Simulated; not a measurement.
What does this script print? It uses an electronic-structure code through its Python package.

`adiabatic_fgah2.py`:
```python
# -*- coding: utf-8 -*-
'''Vertical and adiabatic ionisation of FGaH2.'''

import dft
import numpy as np


def main():
    geometry_ang = [
        ('F', [-0.4841, -0.557, 1.3241]),
        ('Ga', [-0.0759, 0.4117, -0.2022]),
        ('H', [-0.9325, -0.5331, -1.2292]),
        ('H', [1.548, 0.618, 0.0871]),
    ]
    molecule = dft.Crystal.molecule()
    for symbol, xyz in geometry_ang:
        molecule = molecule.atom(symbol, xyz)

    calculation = (
        molecule.calculation()
        .basis(gaussian='def2-SVP')
        .functional('pbe')
    )
    symbols = [site.symbol for site in molecule.cartesian_sites]
    start = np.array([site.position_ang for site in molecule.cartesian_sites], dtype=float)
    summary = calculation.relax(force_tolerance=0.01, max_steps=100).run(threads=1, backend='cpu').report
    end = np.array(summary['positions_ang'])

    minimum = dft.Crystal.molecule()
    for symbol, place in zip(symbols, end):
        minimum = minimum.atom(symbol, place.tolist())
    ion = (
        minimum.calculation()
        .basis(gaussian='def2-SVP')
        .functional('pbe')
        .charge(1)
        .spin('collinear', total=1)
    )
    vertical = ion.run(threads=1, backend='cpu').report
    settled = ion.relax(force_tolerance=0.01, max_steps=80).run(threads=1, backend='cpu').report
    print(f'vertical ionisation energy   {vertical["free_energy_ev"] - summary["free_energy_ev"]:.3f} eV')
    print(f'adiabatic, no zero point     {settled["free_energy_ev"] - summary["free_energy_ev"]:.3f} eV')
    print(f'relaxation energy of the ion {vertical["free_energy_ev"] - settled["free_energy_ev"]:.3f} eV')
    ionised = np.array(settled['positions_ang'])
    print('final positions (A) and the move of each atom')
    for symbol, xyz, old in zip(symbols, ionised, end):
        print(f'{symbol:2s} {xyz[0]:10.5f} {xyz[1]:10.5f} {xyz[2]:10.5f}   {np.linalg.norm(xyz - old):7.4f}')


if __name__ == '__main__':
    main()
```

Output of `python adiabatic_fgah2.py`:
```text
vertical ionisation energy   11.071 eV
adiabatic, no zero point     10.827 eV
relaxation energy of the ion 0.244 eV
final positions (A) and the move of each atom
F    -0.34854   -0.43483    1.60942    0.2666
Ga   -0.28478   -0.16205   -0.08661    0.3920
H    -0.70608   -0.17632   -1.57774    0.3574
H     1.39490    0.71280    0.03474    0.1010
```

What to keep in mind:
- These settings explore the input space; basis and method may be short of convergence.
- The energies are electronic: no zero-point or thermal terms, and the basis set is short of its limit. The product may relax into another structure. Each relaxation finds its nearest minimum, which needn't be the lowest.
- The whole script took 41 s on 1 thread of Arm Neoverse V1, with other jobs on the host, peak memory 0.19 GiB.
